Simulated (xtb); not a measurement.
**doublet C3H12N2Si+: levels of theory compared**

Wanted: a comparison of 3 runs (GFN2-xTB, GFN0-xTB, GFN1-xTB) of doublet C3H12N2Si+. 

The calculation is run with xtb 6.7.1.

6 further runs of the same task are left out: 6 set aside as unsound or not needed.

## (1) The structure to begin with

C3H12N2Si+: 18 atoms, total charge +1, spin state doublet. SMILES of the parent species: `NCCC[SiH2]N`. The coordinates come from a GFN2-xTB relaxation. This is one conformer, not always the lowest. That shape belongs to the parent species and isn't relaxed for this state.

Some bond lengths: N1–C2 1.450 Å, C2–C3 1.537 Å, C3–C4 1.529 Å, C4–Si5 1.915 Å, Si5–N6 1.725 Å, N1–H7 1.015 Å, N1–H8 1.014 Å, C2–H9 1.093 Å, C2–H10 1.095 Å, C3–H11 1.093 Å, C3–H12 1.096 Å, C4–H13 1.093 Å, C4–H14 1.092 Å, Si5–H15 1.465 Å, Si5–H16 1.464 Å, N6–H17 1.007 Å. Some angles: N1–C2–C3 115.8°, C2–C3–C4 113.8°, C3–C4–Si5 115.1°, C4–Si5–N6 115.2°, N1–C2–H9 107.3°, N1–C2–H10 107.2°, C3–C2–H9 109.6°, C3–C2–H10 108.8°, C2–N1–H7 110.1°, C2–N1–H8 110.1°.

## (2) Energy and forces at GFN2-xTB (run 1)

input.xyz reads:

```xyz
18
start
N     -1.68036000    -1.65022000     0.76446000
C     -0.73344000    -0.69364000     1.30491000
C      0.68217000    -0.74576000     0.70973000
C      0.72460000    -0.50861000    -0.80064000
Si     0.05635000     1.19198000    -1.37442000
N      0.58965000     2.54299000    -0.44461000
H     -1.31237000    -2.59236000     0.84982000
H     -1.83608000    -1.46686000    -0.22097000
H     -1.15725000     0.30265000     1.15434000
H     -0.66965000    -0.87450000     2.38322000
H      1.29196000     0.00946000     1.21257000
H      1.12103000    -1.72383000     0.93839000
H      1.76376000    -0.60918000    -1.12467000
H      0.18228000    -1.31107000    -1.30586000
H     -1.40600000     1.22442000    -1.29956000
H      0.54548000     1.43343000    -2.73305000
H      1.54629000     2.84536000    -0.52743000
H      0.29158000     2.62576000     0.51375000
```

On the command line:

```bash
$ xtb --grad --gfn 2 --chrg 1 --uhf 1 -- input.xyz > xtb.out 2> xtb.err
```

Standard output:

```text
* xtb version 6.7.1
[...]
          :  # basis functions                  42          :
[...]
          :  # electrons                        37          :
[...]
          :  Hamiltonian                  GFN2-xTB          :
[...]
          :  net charge                          1          :
          :  unpaired electrons                  1          :
[...]
   *** convergence criteria satisfied after 20 iterations ***
[...]
         ::                     SUMMARY                     ::
         :::::::::::::::::::::::::::::::::::::::::::::::::::::
         :: total energy             -19.645247789238 Eh    ::
         :: gradient norm              0.063388624266 Eh/a0 ::
         :: HOMO-LUMO gap              5.814374172005 eV    ::
         ::.................................................::
         :: SCC energy               -19.900982591300 Eh    ::
         :: -> isotropic ES            0.102550630851 Eh    ::
         :: -> anisotropic ES         -0.003956448214 Eh    ::
         :: -> anisotropic XC          0.012450283936 Eh    ::
         :: -> dispersion             -0.010159909821 Eh    ::
         :: repulsion energy           0.255734802063 Eh    ::
         :: add. restraining           0.000000000000 Eh    ::
         :: total charge               1.000000000405 e     ::
         :::::::::::::::::::::::::::::::::::::::::::::::::::::
[...]
        19        1.0260           -0.5636620             -15.3380 (HOMO)
        20                         -0.3499877              -9.5237 (LUMO)
[...]
     #   Z          covCN         q      C6AA      α(0)
     1   7 N        2.628    -0.222    25.845     7.550
     2   6 C        3.731    -0.010    20.854     6.519
     3   6 C        3.806    -0.071    21.848     6.654
     4   6 C        3.697    -0.135    23.275     6.901
     5  14 Si       3.538     0.516    98.956    19.179
     6   7 N        2.541    -0.344    28.877     7.981
     7   1 H        0.860     0.201     1.103     1.645
     8   1 H        0.860     0.190     1.156     1.684
     9   1 H        0.924     0.085     1.931     2.173
    10   1 H        0.924     0.094     1.836     2.119
    11   1 H        0.924     0.068     2.106     2.270
    12   1 H        0.924     0.099     1.797     2.096
    13   1 H        0.924     0.089     1.890     2.150
    14   1 H        0.924     0.065     2.138     2.287
[...]
          | TOTAL ENERGY              -19.645247789238 Eh   |
          | GRADIENT NORM               0.063388624266 Eh/α |
          | HOMO-LUMO GAP               5.814374172005 eV   |
           -------------------------------------------------
[...]
```

Standard error:

```text
normal termination of xtb
```

Run time: 0.096 s. Hardware: 1 thread of Intel Xeon Platinum 8175M at 2.50GHz (Skylake/Cascade Lake), shared host.

## (3) Energy and gradient at GFN0-xTB (run 2)

.CHRG reads:

```
1
```

.UHF reads:

```
1
```

coord reads:

```
$coord angs
    -1.6803600    -1.6502200     0.7644600  N
    -0.7334400    -0.6936400     1.3049100  C
     0.6821700    -0.7457600     0.7097300  C
     0.7246000    -0.5086100    -0.8006400  C
     0.0563500     1.1919800    -1.3744200  Si
     0.5896500     2.5429900    -0.4446100  N
    -1.3123700    -2.5923600     0.8498200  H
    -1.8360800    -1.4668600    -0.2209700  H
    -1.1572500     0.3026500     1.1543400  H
    -0.6696500    -0.8745000     2.3832200  H
     1.2919600     0.0094600     1.2125700  H
     1.1210300    -1.7238300     0.9383900  H
     1.7637600    -0.6091800    -1.1246700  H
     0.1822800    -1.3110700    -1.3058600  H
    -1.4060000     1.2244200    -1.2995600  H
     0.5454800     1.4334300    -2.7330500  H
     1.5462900     2.8453600    -0.5274300  H
     0.2915800     2.6257600     0.5137500  H
$end
```

On the command line:

```bash
$ xtb coord --gfn 0 --json --grad | tee xtb.out
```

Standard output:

```text
* xtb version 6.7.1
[...]
          :  # basis functions                  54          :
[...]
          :  # electrons                        37          :
[...]
 Zeroth order Hamiltonian       ...        0 min,  0.001 sec (  5.569%)
[...]
         ::                     SUMMARY                     ::
         :::::::::::::::::::::::::::::::::::::::::::::::::::::
         :: total energy             -18.941182609155 Eh    ::
         :: gradient norm              0.065845930145 Eh/a0 ::
         :: HOMO-LUMO gap              5.723553059822 eV    ::
         ::.................................................::
         :: H0 energy                -20.354589947395 Eh    ::
         :: repulsion energy           0.278045397620 Eh    ::
         :: electrostat energy         1.153093544449 Eh    ::
         :: -> Gsolv                   0.000000000000 Eh    ::
         ::    -> Gsasa                0.000000000000 Eh    ::
         ::    -> Gshift               0.000000000000 Eh    ::
         :: dispersion energy         -0.004959385359 Eh    ::
         :: short-range corr.         -0.012772218470 Eh    ::
         :: add. restraining           0.000000000000 Eh    ::
         :: total charge               1.000000000000 e     ::
         :::::::::::::::::::::::::::::::::::::::::::::::::::::
[...]
        19        1.0044           -0.4308460             -11.7239 (HOMO)
        20                         -0.2205093              -6.0004 (LUMO)
[...]
     #   Z          covCN         q      C6AA      α(0)
     1   7 N        2.628    -0.966    48.910    10.470
     2   6 C        3.731     0.142    20.564     6.550
     3   6 C        3.806    -0.168    26.586     7.430
     4   6 C        3.697    -0.415    33.323     8.353
     5  14 Si       3.538     0.696   132.617    21.427
     6   7 N        2.541    -1.219    63.536    11.932
     7   1 H        0.860     0.436     0.419     1.014
     8   1 H        0.860     0.410     0.462     1.065
     9   1 H        0.924     0.138     1.476     1.900
    10   1 H        0.924     0.168     1.274     1.765
    11   1 H        0.924     0.156     1.351     1.818
    12   1 H        0.924     0.175     1.236     1.738
    13   1 H        0.924     0.216     1.020     1.580
    14   1 H        0.924     0.191     1.144     1.672
[...]
          | TOTAL ENERGY              -18.941182609155 Eh   |
          | GRADIENT NORM               0.065845930145 Eh/α |
          | HOMO-LUMO GAP               5.723553059822 eV   |
           -------------------------------------------------
[...]
```

Standard error:

```text
normal termination of xtb
```

Run time: 0.075 s. Hardware: 1 thread of Intel Xeon Platinum 8175M at 2.50GHz (Skylake/Cascade Lake), shared host.

## (4) Energy and forces at GFN1-xTB (run 3)

struc.xyz reads:

```xyz
18

N     -1.68036    -1.65022     0.76446
C     -0.73344    -0.69364     1.30491
C      0.68217    -0.74576     0.70973
C      0.72460    -0.50861    -0.80064
Si     0.05635     1.19198    -1.37442
N      0.58965     2.54299    -0.44461
H     -1.31237    -2.59236     0.84982
H     -1.83608    -1.46686    -0.22097
H     -1.15725     0.30265     1.15434
H     -0.66965    -0.87450     2.38322
H      1.29196     0.00946     1.21257
H      1.12103    -1.72383     0.93839
H      1.76376    -0.60918    -1.12467
H      0.18228    -1.31107    -1.30586
H     -1.40600     1.22442    -1.29956
H      0.54548     1.43343    -2.73305
H      1.54629     2.84536    -0.52743
H      0.29158     2.62576     0.51375
```

On the command line:

```bash
$ xtb struc.xyz -c 1 -u 1 --gfn 1 --grad > xtb.out 2> xtb.err
```

Standard output:

```text
* xtb version 6.7.1
[...]
          :  # basis functions                  54          :
[...]
          :  # electrons                        37          :
[...]
          :  Hamiltonian                  GFN1-xTB          :
[...]
          :  net charge                          1          :
          :  unpaired electrons                  1          :
[...]
   *** convergence criteria satisfied after 18 iterations ***
[...]
         ::                     SUMMARY                     ::
         :::::::::::::::::::::::::::::::::::::::::::::::::::::
         :: total energy             -20.621288351999 Eh    ::
         :: gradient norm              0.060347588678 Eh/a0 ::
         :: HOMO-LUMO gap              6.636488666351 eV    ::
         ::.................................................::
         :: SCC energy               -20.862354435545 Eh    ::
         :: -> electrostatic           0.105119962119 Eh    ::
         :: repulsion energy           0.248402203273 Eh    ::
         :: dispersion energy         -0.007336119726 Eh    ::
         :: halogen bond corr.         0.000000000000 Eh    ::
         :: add. restraining           0.000000000000 Eh    ::
         :: total charge               1.000000000000 e     ::
         :::::::::::::::::::::::::::::::::::::::::::::::::::::
[...]
        19        1.0242           -0.5989034             -16.2970 (HOMO)
        20                         -0.3550169              -9.6605 (LUMO)
[...]
     #   Z sym  total        # sym  WBO       # sym  WBO       # sym  WBO
 ---------------------------------------------------------------------------
     1   7 N    3.216 --     2 C    1.031     8 H    0.929     7 H    0.924
                             4 C    0.102
     2   6 C    3.955 --     1 N    1.031    10 H    0.969     9 H    0.951
                             3 C    0.933
     3   6 C    3.981 --     4 C    1.027    11 H    0.972    12 H    0.937
                             2 C    0.933
     4   6 C    3.926 --     3 C    1.027    14 H    0.926    13 H    0.912
                             5 Si   0.822     1 N    0.102
     5  14 Si   4.247 --     6 N    1.287    16 H    0.912    15 H    0.893
                             4 C    0.822
     6   7 N    3.325 --     5 Si   1.287    18 H    0.892    17 H    0.885
     7   1 H    0.942 --     1 N    0.924
     8   1 H    0.953 --     1 N    0.929
[...]
          | TOTAL ENERGY              -20.621288351999 Eh   |
          | GRADIENT NORM               0.060347588678 Eh/α |
          | HOMO-LUMO GAP               6.636488666351 eV   |
           -------------------------------------------------
[...]
```

Standard error:

```text
normal termination of xtb
```

Wall time 0.11 s (1 thread of Intel Xeon Platinum 8175M at 2.50GHz (Skylake/Cascade Lake), shared host).

## (5) All runs side by side

```tsv
run	level	energy (Eh)	HOMO energy (eV)	LUMO energy (eV)	dispersion energy (kJ/mol)	wall time
1	GFN2-xTB	-19.645248	-15.34	-9.52	-26.67	0.096 s
2	GFN0-xTB	-18.941183	-11.72	-6.00	-13.02	0.075 s
3	GFN1-xTB	-20.621288	-16.30	-9.66	-19.26	0.11 s
```

## (6) Outcome

| quantity | value |
| --- | --- |
| run 3: total energy | -20.62129 Eh |
| run 3: HOMO energy (partly filled) | -16.30 eV |
| run 3: LUMO energy | -9.66 eV |
| run 3: dispersion energy | -19.26 kJ/mol |
| run 3: largest force on an atom | 1.557 eV/Å |

**Reading.** Force-field and semi-empirical energies have zeros of their own, so their totals don't compare. All runs together took 0.28 s, the longest 0.11 s.
